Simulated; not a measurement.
# Shell filling in a hard-walled sphere of radius 4.81 bohr*, N = 16 to 23

Which level does each new electron take in a hard-walled sphere of radius 4.81 bohr*, and at which counts is the dot hardest to charge further? Each count tries a few candidate levels and keeps the lowest.

The numbers are computed with a radial solver (version 2): non-relativistic spin-polarised Kohn-Sham, exchange-only LDA, spherically averaged shells.

## 1. The model

```
well                     : a hard-walled sphere of radius 4.81 bohr*
functional               : exchange-only LDA
levels                   : named by radial order: 1s, 1p, 1d, 2s, 1f and so on
units                    : effective atomic units, hartree* and bohr*
configuration carried in : 1s2 1p6 1d(up 5, down 2) (N = 15, energy 36.272349)
```

## 2. 16 electrons

Candidate: add 1d down. Settings:

```ini
kind = hard wall
xc = LDAX
radius = 4.81  # bohr
z = 0  # e
electrons = 16
background = 0  # e
configuration = 1s2 1p6 1d(up 5, down 3)
```

Started as:

```bash
$ python run_model.py task.json out
```

task.json names the series; the program runs every candidate in turn, and a move starts from the lowest state found so far. In the records, mag is the spin moment and err the last SCF error; their hartree and bohr are effective units.

From the run's result record (rounded, not every field):

```text
{
  "status": "converged",
  "energy_total [hartree]": 40.9177601,
  "energy_kinetic [hartree]": 10.50938,
  "energy_external [hartree]": 0.0,
  "energy_hartree [hartree]": 34.7024,
  "energy_xc [hartree]": -4.294016,
  "energy_background [hartree]": 0.0,
  "orbitals [level, occupation, hartree, mean radius in bohr]": [
    ["1s up", 1, 4.42608, 3.23063],
    ["1p up", 3, 4.53973, 3.35599],
    ["1d up", 5, 4.73611, 3.46434],
    ["1s down", 1, 4.45462, 3.21908],
    ["1p down", 3, 4.56949, 3.35102],
    ["1d down", 3, 4.76663, 3.4623]
  ],
  "r2_mean [bohr^2]": 11.91674,
  "mag [bohr magneton]": 2,
  "err": 1e-10
}
```

Candidate: add 1f up. Changed: configuration = 1s2 1p6 1d(up 5, down 2) 1f(up 1, down 0).

Result:

```text
{
  "status": "converged",
  "energy_total [hartree]": 41.1400663,
  "energy_kinetic [hartree]": 10.81436,
  "energy_external [hartree]": 0.0,
  "energy_hartree [hartree]": 34.66542,
  "energy_xc [hartree]": -4.33972,
  "energy_background [hartree]": 0.0,
  "orbitals [level, occupation, hartree, mean radius in bohr]": [
    ["1s up", 1, 4.41097, 3.23423],
    ["1p up", 3, 4.52424, 3.35746],
    ["1d up", 5, 4.72039, 3.46481],
    ["1f up", 1, 4.98871, 3.55551],
    ["1s down", 1, 4.46799, 3.20686],
    ["1p down", 3, 4.5841, 3.34476],
    ["1d down", 2, 4.78215, 3.45888]
  ],
  "r2_mean [bohr^2]": 11.94372,
  "mag [bohr magneton]": 4,
  "err": 1.2e-10
}
```

Candidate: add 1f down. Changed: configuration = 1s2 1p6 1d(up 5, down 2) 1f(up 0, down 1).

Result:

```text
{
  "status": "converged",
  "energy_total [hartree]": 41.1865799,
  "energy_kinetic [hartree]": 10.81488,
  "energy_external [hartree]": 0.0,
  "energy_hartree [hartree]": 34.66449,
  "energy_xc [hartree]": -4.292794,
  "energy_background [hartree]": 0.0,
  "orbitals [level, occupation, hartree, mean radius in bohr]": [
    ["1s up", 1, 4.4231, 3.22588],
    ["1p up", 3, 4.5372, 3.35296],
    ["1d up", 5, 4.73401, 3.46228],
    ["1s down", 1, 4.45222, 3.21857],
    ["1p down", 3, 4.56715, 3.35099],
    ["1d down", 2, 4.7643, 3.46239],
    ["1f down", 1, 5.03311, 3.55503]
  ],
  "r2_mean [bohr^2]": 11.94456,
  "mag [bohr magneton]": 2,
  "err": 3.5e-11
}
```

Candidate: move 1d up to 1d down. Changed: configuration = 1s2 1p6 1d(up 4, down 4).

Result:

```text
{
  "status": "converged",
  "energy_total [hartree]": 40.9329922,
  "energy_kinetic [hartree]": 10.50954,
  "energy_external [hartree]": 0.0,
  "energy_hartree [hartree]": 34.70212,
  "energy_xc [hartree]": -4.278665,
  "energy_background [hartree]": 0.0,
  "orbitals [level, occupation, hartree, mean radius in bohr]": [
    ["1s up", 1, 4.43975, 3.22526],
    ["1p up", 3, 4.55397, 3.35369],
    ["1d up", 4, 4.7507, 3.46341],
    ["1s down", 1, 4.43975, 3.22526],
    ["1p down", 3, 4.55397, 3.35369],
    ["1d down", 4, 4.7507, 3.46341]
  ],
  "r2_mean [bohr^2]": 11.91695,
  "mag [bohr magneton]": 0,
  "err": 1.7e-09
}
```

| candidate | configuration | above the lowest (hartree*) |
| --- | --- | --- |
| add 1d down | 1s2 1p6 1d(up 5, down 3) | lowest |
| add 1f up | 1s2 1p6 1d(up 5, down 2) 1f(up 1, down 0) | 0.222 |
| add 1f down | 1s2 1p6 1d(up 5, down 2) 1f(up 0, down 1) | 0.269 |
| move 1d up to 1d down | 1s2 1p6 1d(up 4, down 4) | 0.0152 |

Kept: 1s2 1p6 1d(up 5, down 3).

From the same record, its empty bound levels (hartree) and its density (bohr, e/bohr³):

```text
empty: [["2s up", 5.2066], ["1f up", 5.0045], ["2p up", 5.5766], ["2s down", 5.2198], ["1f down", 5.0355], ["2p down", 5.5944]]
r: [0.1381, 0.3774, 0.6168, 0.8561, 1.095, 1.335, 1.574, 1.813, 2.053, 2.292, 2.531, 2.771, 3.01, 3.249, 3.489, 3.728, 3.968, 4.207, 4.446, 4.686]
n: [0.002461, 0.002793, 0.003496, 0.004694, 0.006561, 0.009336, 0.01325, 0.01854, 0.0254, 0.03372, 0.04315, 0.05284, 0.06118, 0.06615, 0.06552, 0.05786, 0.0436, 0.02601, 0.01022, 0.001191]
```

## 3. 17 electrons

Candidate: add 1d down. Settings:

```ini
kind = hard wall
xc = LDAX
radius = 4.81  # bohr
z = 0  # e
electrons = 17
background = 0  # e
configuration = 1s2 1p6 1d(up 5, down 4)
```

From the run's result record (rounded, not every field):

```text
{
  "status": "converged",
  "energy_total [hartree]": 45.8058874,
  "energy_kinetic [hartree]": 11.45232,
  "energy_external [hartree]": 0.0,
  "energy_hartree [hartree]": 38.99495,
  "energy_xc [hartree]": -4.641383,
  "energy_background [hartree]": 0.0,
  "orbitals [level, occupation, hartree, mean radius in bohr]": [
    ["1s up", 1, 4.68889, 3.25062],
    ["1p up", 3, 4.80079, 3.37122],
    ["1d up", 5, 4.99516, 3.47642],
    ["1s down", 1, 4.7026, 3.24542],
    ["1p down", 3, 4.81504, 3.36896],
    ["1d down", 4, 5.00974, 3.4755]
  ],
  "r2_mean [bohr^2]": 12.03924,
  "mag [bohr magneton]": 1,
  "err": 3.6e-10
}
```

Candidate: add 1f up. Changed: configuration = 1s2 1p6 1d(up 5, down 3) 1f(up 1, down 0).

Result:

```text
{
  "status": "converged",
  "energy_total [hartree]": 46.0428771,
  "energy_kinetic [hartree]": 11.7558,
  "energy_external [hartree]": 0.0,
  "energy_hartree [hartree]": 38.95744,
  "energy_xc [hartree]": -4.670362,
  "energy_background [hartree]": 0.0,
  "orbitals [level, occupation, hartree, mean radius in bohr]": [
    ["1s up", 1, 4.67386, 3.25418],
    ["1p up", 3, 4.78539, 3.37271],
    ["1d up", 5, 4.97952, 3.47693],
    ["1f up", 1, 5.24579, 3.5654],
    ["1s down", 1, 4.71467, 3.23489],
    ["1p down", 3, 4.82816, 3.36346],
    ["1d down", 3, 5.02366, 3.47245]
  ],
  "r2_mean [bohr^2]": 12.06411,
  "mag [bohr magneton]": 3,
  "err": 7.2e-11
}
```

Candidate: add 1f down. Changed: configuration = 1s2 1p6 1d(up 5, down 3) 1f(up 0, down 1).

Result:

```text
{
  "status": "converged",
  "energy_total [hartree]": 46.0724495,
  "energy_kinetic [hartree]": 11.75606,
  "energy_external [hartree]": 0.0,
  "energy_hartree [hartree]": 38.95693,
  "energy_xc [hartree]": -4.640538,
  "energy_background [hartree]": 0.0,
  "orbitals [level, occupation, hartree, mean radius in bohr]": [
    ["1s up", 1, 4.68608, 3.24618],
    ["1p up", 3, 4.79839, 3.36837],
    ["1d up", 5, 4.99315, 3.47448],
    ["1s down", 1, 4.70031, 3.24478],
    ["1p down", 3, 4.81282, 3.36879],
    ["1d down", 3, 5.00755, 3.47545],
    ["1f down", 1, 5.27412, 3.56511]
  ],
  "r2_mean [bohr^2]": 12.06452,
  "mag [bohr magneton]": 1,
  "err": 6.5e-11
}
```

| candidate | configuration | above the lowest (hartree*) |
| --- | --- | --- |
| add 1d down | 1s2 1p6 1d(up 5, down 4) | lowest |
| add 1f up | 1s2 1p6 1d(up 5, down 3) 1f(up 1, down 0) | 0.237 |
| add 1f down | 1s2 1p6 1d(up 5, down 3) 1f(up 0, down 1) | 0.267 |

The series goes on from 1s2 1p6 1d(up 5, down 4).

## 4. Electron number 18

Candidate: add 1d down. Settings:

```ini
kind = hard wall
xc = LDAX
radius = 4.81  # bohr
z = 0  # e
electrons = 18
background = 0  # e
configuration = 1s2 1p6 1d10
```

From the run's result record (rounded, not every field):

```text
{
  "status": "converged",
  "energy_total [hartree]": 50.9374231,
  "energy_kinetic [hartree]": 12.40988,
  "energy_external [hartree]": 0.0,
  "energy_hartree [hartree]": 43.53178,
  "energy_xc [hartree]": -5.004242,
  "energy_background [hartree]": 0.0,
  "orbitals [level, occupation, hartree, mean radius in bohr]": [
    ["1s up", 1, 4.95071, 3.26979],
    ["1p up", 3, 5.06095, 3.38586],
    ["1d up", 5, 5.2534, 3.48806],
    ["1s down", 1, 4.95071, 3.26979],
    ["1p down", 3, 5.06095, 3.38586],
    ["1d down", 5, 5.2534, 3.48806]
  ],
  "r2_mean [bohr^2]": 12.15356,
  "mag [bohr magneton]": 0,
  "err": 4.2e-10,
  "alpha [bohr^3]": 56.96165
}
```

Candidate: add 1f up. Changed: configuration = 1s2 1p6 1d(up 5, down 4) 1f(up 1, down 0).

Result:

```text
{
  "status": "converged",
  "energy_total [hartree]": 51.1876834,
  "energy_kinetic [hartree]": 12.71181,
  "energy_external [hartree]": 0.0,
  "energy_hartree [hartree]": 43.49388,
  "energy_xc [hartree]": -5.01801,
  "energy_background [hartree]": 0.0,
  "orbitals [level, occupation, hartree, mean radius in bohr]": [
    ["1s up", 1, 4.93576, 3.27333],
    ["1p up", 3, 5.04564, 3.38738],
    ["1d up", 5, 5.23785, 3.48861],
    ["1f up", 1, 5.50216, 3.57494],
    ["1s down", 1, 4.96177, 3.26056],
    ["1p down", 3, 5.07292, 3.38095],
    ["1d down", 4, 5.26607, 3.4853]
  ],
  "r2_mean [bohr^2]": 12.17649,
  "mag [bohr magneton]": 2,
  "err": 9.6e-11
}
```

Candidate: add 1f down. Changed: configuration = 1s2 1p6 1d(up 5, down 4) 1f(up 0, down 1).

Result:

```text
{
  "status": "converged",
  "energy_total [hartree]": 51.2018555,
  "energy_kinetic [hartree]": 12.71191,
  "energy_external [hartree]": 0.0,
  "energy_hartree [hartree]": 43.49367,
  "energy_xc [hartree]": -5.00372,
  "energy_background [hartree]": 0.0,
  "orbitals [level, occupation, hartree, mean radius in bohr]": [
    ["1s up", 1, 4.94804, 3.26565],
    ["1p up", 3, 5.05867, 3.38318],
    ["1d up", 5, 5.25149, 3.48623],
    ["1s down", 1, 4.94852, 3.26907],
    ["1p down", 3, 5.05884, 3.38558],
    ["1d down", 4, 5.25133, 3.48792],
    ["1f down", 1, 5.51577, 3.5748]
  ],
  "r2_mean [bohr^2]": 12.17665,
  "mag [bohr magneton]": 0,
  "err": 3.5e-10
}
```

| candidate | configuration | above the lowest (hartree*) |
| --- | --- | --- |
| add 1d down | 1s2 1p6 1d10 | lowest |
| add 1f up | 1s2 1p6 1d(up 5, down 4) 1f(up 1, down 0) | 0.250 |
| add 1f down | 1s2 1p6 1d(up 5, down 4) 1f(up 0, down 1) | 0.264 |

Lowest: 1s2 1p6 1d10.

## 5. N = 19

Candidate: add 1f up. Settings:

```ini
kind = hard wall
xc = LDAX
radius = 4.81  # bohr
z = 0  # e
electrons = 19
background = 0  # e
configuration = 1s2 1p6 1d10 1f(up 1, down 0)
```

From the run's result record (rounded, not every field):

```text
{
  "status": "converged",
  "energy_total [hartree]": 56.5752108,
  "energy_kinetic [hartree]": 13.68247,
  "energy_external [hartree]": 0.0,
  "energy_hartree [hartree]": 48.2739,
  "energy_xc [hartree]": -5.381156,
  "energy_background [hartree]": 0.0,
  "orbitals [level, occupation, hartree, mean radius in bohr]": [
    ["1s up", 1, 5.19671, 3.29172],
    ["1p up", 3, 5.30503, 3.4015],
    ["1d up", 5, 5.49542, 3.49987],
    ["1f up", 1, 5.75785, 3.58415],
    ["1s down", 1, 5.20905, 3.28431],
    ["1p down", 3, 5.31809, 3.39742],
    ["1d down", 5, 5.50906, 3.49754]
  ],
  "r2_mean [bohr^2]": 12.28198,
  "mag [bohr magneton]": 1,
  "err": 6e-10
}
```

Candidate: add 2s up. Changed: configuration = 1s2 1p6 1d10 2s(up 1, down 0).

Result:

```text
{
  "status": "converged",
  "energy_total [hartree]": 56.8152436,
  "energy_kinetic [hartree]": 13.55507,
  "energy_external [hartree]": 0.0,
  "energy_hartree [hartree]": 48.58622,
  "energy_xc [hartree]": -5.32605,
  "energy_background [hartree]": 0.0,
  "orbitals [level, occupation, hartree, mean radius in bohr]": [
    ["1s up", 1, 5.21936, 3.31423],
    ["1p up", 3, 5.32572, 3.41758],
    ["1d up", 5, 5.51396, 3.51126],
    ["2s up", 1, 6.03231, 2.13272],
    ["1s down", 1, 5.23073, 3.35088],
    ["1p down", 3, 5.33333, 3.43273],
    ["1d down", 5, 5.51935, 3.51761]
  ],
  "r2_mean [bohr^2]": 12.02531,
  "mag [bohr magneton]": 1,
  "err": 1.7e-09
}
```

| candidate | configuration | above the lowest (hartree*) |
| --- | --- | --- |
| add 1f up | 1s2 1p6 1d10 1f(up 1, down 0) | lowest |
| add 2s up | 1s2 1p6 1d10 2s(up 1, down 0) | 0.240 |

Lowest: 1s2 1p6 1d10 1f(up 1, down 0).

(Continued in part 2 of 2.)
